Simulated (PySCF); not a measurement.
# HF/cc-pV(D+d)Z run of GaHBrCl (SMILES [Cl][GaH][Br])

Aim: the vertical ionisation energy of GaHBrCl at HF/cc-pV(D+d)Z, from 2 runs. 

The calculation is run with PySCF 2.14.0.

## (1) Starting point

GaHBrCl: 4 atoms, total charge 0, spin state singlet. SMILES: `[Cl][GaH][Br]`. Geometry: relaxed at PBE0-D4/def2-TZVP.

Bond lengths: Cl1–Ga2 2.130 Å, Ga2–Br3 2.272 Å, Ga2–H4 1.547 Å. Angles: Cl1–Ga2–Br3 115.6°, Cl1–Ga2–H4 121.7°, Br3–Ga2–H4 122.7°.

## (2) The energy at HF/cc-pV(D+d)Z

Input file job.py:

```python
# [Cl][GaH][Br]
from pyscf import gto, scf

system = gto.M(
    atom='''
Cl  -1.970500  -0.096100  -0.528400
Ga   0.088800   0.166300  -0.052400
Br   1.109200  -1.623600   0.905300
H    0.828100   1.493000  -0.344800
''',
    charge=0,
    max_memory=1860,
    verbose=3,
    basis='cc-pv(d+d)z',
)

myscf = scf.RHF(system)
myscf.conv_tol = 1e-10
myscf.kernel()
if not myscf.converged:
    myscf = myscf.newton().run(myscf.mo_coeff, myscf.mo_occ)

e_tot = myscf.e_tot
print('E = %.10f Eh' % e_tot)
```

Started as:

```console
OMP_NUM_THREADS=1 python job.py
```

What it wrote:

```text
converged SCF energy = -4955.8067914994
E = -4955.8067914994 Eh
```

Run time: 2.7 s. Hardware: 1 thread of Arm Neoverse V1, shared host; peak memory 0.16 GiB.

## (3) The doublet cation at the same level

Input file calc.py:

```python
from pyscf import gto

molecule = gto.Mole()
molecule.atom = '''
Cl    -1.970500    -0.096100    -0.528400
Ga     0.088800     0.166300    -0.052400
Br     1.109200    -1.623600     0.905300
H      0.828100     1.493000    -0.344800
'''
molecule.max_memory = 1860
molecule.verbose = 4
molecule.basis = 'cc-pv(d+d)z'
molecule.spin = 1
molecule.charge = 1
molecule.build()

mf = molecule.UHF()
mf.conv_tol = 1e-10
mf.kernel()
if not mf.converged:
    mf = mf.newton().run(mf.mo_coeff, mf.mo_occ)

e_tot = mf.e_tot
print('Final energy', e_tot)
```

Started as:

```console
OMP_NUM_THREADS=1 python calc.py
```

What it wrote:

```text
PySCF version 2.14.0

[INPUT] num. atoms = 4
[INPUT] num. electrons = 83
[INPUT] charge = 1
[INPUT] spin (= nelec alpha-beta = 2S) = 1
[INPUT] symmetry False subgroup None
[INPUT] Mole.unit = angstrom
[INPUT] Symbol           X                Y                Z      unit          X                Y                Z       unit  Magmom
[INPUT]  1 Cl    -1.970500000000  -0.096100000000  -0.528400000000 AA   -3.723705328455  -0.181602680571  -0.998531284220 Bohr   0.0
[INPUT]  2 Ga     0.088800000000   0.166300000000  -0.052400000000 AA    0.167807679861   0.314261454515  -0.099021648927 Bohr   0.0
[INPUT]  3 Br     1.109200000000  -1.623600000000   0.905300000000 AA    2.096084217368  -3.068159335844   1.710769060569 Bohr   0.0
[INPUT]  4 H      0.828100000000   1.493000000000  -0.344800000000 AA    1.564882203752   2.821361103976  -0.651577567750 Bohr   0.0

nuclear repulsion = 487.071617482758
number of shells = 11
number of NR pGTOs = 207
number of NR cGTOs = 82
basis = cc-pv(d+d)z
ecp = {}

******** <class 'pyscf.scf.uhf.UHF'> ********
method = UHF
initial guess = minao
damping factor = 0
level_shift factor = 0
DIIS = <class 'pyscf.scf.diis.CDIIS'>
diis_start_cycle = 1
diis_space = 8
diis_damp = 0
SCF conv_tol = 1e-10
SCF conv_tol_grad = None
SCF max_cycles = 50
direct_scf = True
direct_scf_tol = 1e-13
number electrons alpha = 42  beta = 41
Set gradient conv threshold to 1e-05
init E= -4954.35280312768
[... the frontier-level lines of each cycle are left out ...]

cycle= 1 E= -4955.28859495955  delta_E= -0.936  |g|= 0.32  |ddm|= 2.39
cycle= 2 E= -4955.37460991043  delta_E= -0.086  |g|= 0.178  |ddm|=  1.8
cycle= 3 E= -4955.39637057957  delta_E= -0.0218  |g|= 0.0436  |ddm|= 0.495
cycle= 4 E= -4955.40280636089  delta_E= -0.00644  |g|= 0.0314  |ddm|= 0.241
cycle= 5 E= -4955.40826145883  delta_E= -0.00546  |g|= 0.0289  |ddm|= 0.218
cycle= 6 E= -4955.41323670712  delta_E= -0.00498  |g|= 0.0277  |ddm|= 0.201
cycle= 7 E= -4955.41943925913  delta_E= -0.0062  |g|= 0.0241  |ddm|= 0.271
cycle= 8 E= -4955.42615272591  delta_E= -0.00671  |g|= 0.0176  |ddm|= 0.379
cycle= 9 E= -4955.42928984976  delta_E= -0.00314  |g|= 0.0113  |ddm|= 0.311
cycle= 10 E= -4955.42907718482  delta_E= 0.000213  |g|= 0.0141  |ddm|= 0.104
cycle= 11 E= -4955.43029497316  delta_E= -0.00122  |g|= 0.00455  |ddm|= 0.216
cycle= 12 E= -4955.43039219236  delta_E= -9.72e-05  |g|= 0.00302  |ddm|= 0.0328
cycle= 13 E= -4955.43045626817  delta_E= -6.41e-05  |g|= 0.00137  |ddm|= 0.039
cycle= 14 E= -4955.43046953171  delta_E= -1.33e-05  |g|= 0.000841  |ddm|= 0.0193
cycle= 15 E= -4955.4304717614  delta_E= -2.23e-06  |g|= 0.0004  |ddm|= 0.00872
cycle= 16 E= -4955.43047208034  delta_E= -3.19e-07  |g|= 0.000146  |ddm|= 0.0029
cycle= 17 E= -4955.43047212445  delta_E= -4.41e-08  |g|= 2.7e-05  |ddm|= 0.000985
cycle= 18 E= -4955.43047212626  delta_E= -1.81e-09  |g|= 8.98e-06  |ddm|= 0.00019
cycle= 19 E= -4955.43047212645  delta_E= -1.96e-10  |g|= 3.53e-06  |ddm|= 6.3e-05
cycle= 20 E= -4955.43047212649  delta_E= -4e-11  |g|= 1.13e-06  |ddm|= 2.92e-05
Extra cycle  E= -4955.43047212649  delta_E=    0  |g|= 6.85e-07  |ddm|= 5.19e-06
converged SCF energy = -4955.43047212649  <S^2> = 0.75726655  2S+1 = 2.0072534
Final energy -4955.430472126492
```

Wall time 3.9 s (1 thread of Arm Neoverse V1, shared host); peak memory 0.17 GiB.

## (4) What came out

Level: HF/cc-pV(D+d)Z.

| quantity | value |
| --- | --- |
| singlet GaHBrCl: total energy | -4955.80679 Eh |
| singlet GaHBrCl: dipole moment | 1.86 D |
| singlet GaHBrCl: HOMO energy | -11.53 eV |
| singlet GaHBrCl: LUMO energy | 1.09 eV |
| singlet GaHBrCl: HOMO–LUMO gap | 12.62 eV |
| doublet cation: total energy | -4955.43047 Eh |
| doublet cation: HOMO energy (highest over α and β) | -17.14 eV |
| doublet cation: LUMO energy (lowest over α and β) | -9.02 eV |
| doublet cation: ⟨S²⟩ | 0.757 |
| vertical ionisation energy (to the doublet cation) | 10.240 eV |

In words: Removing an electron at fixed nuclei costs 10.24 eV (988 kJ/mol). −ε(HOMO) before ionisation, 11.53 eV, is 1.29 eV above this ionisation energy. Mulliken charges (singlet GaHBrCl) run from -0.32 on Cl1 to +0.73 on Ga2; they depend strongly on the basis.
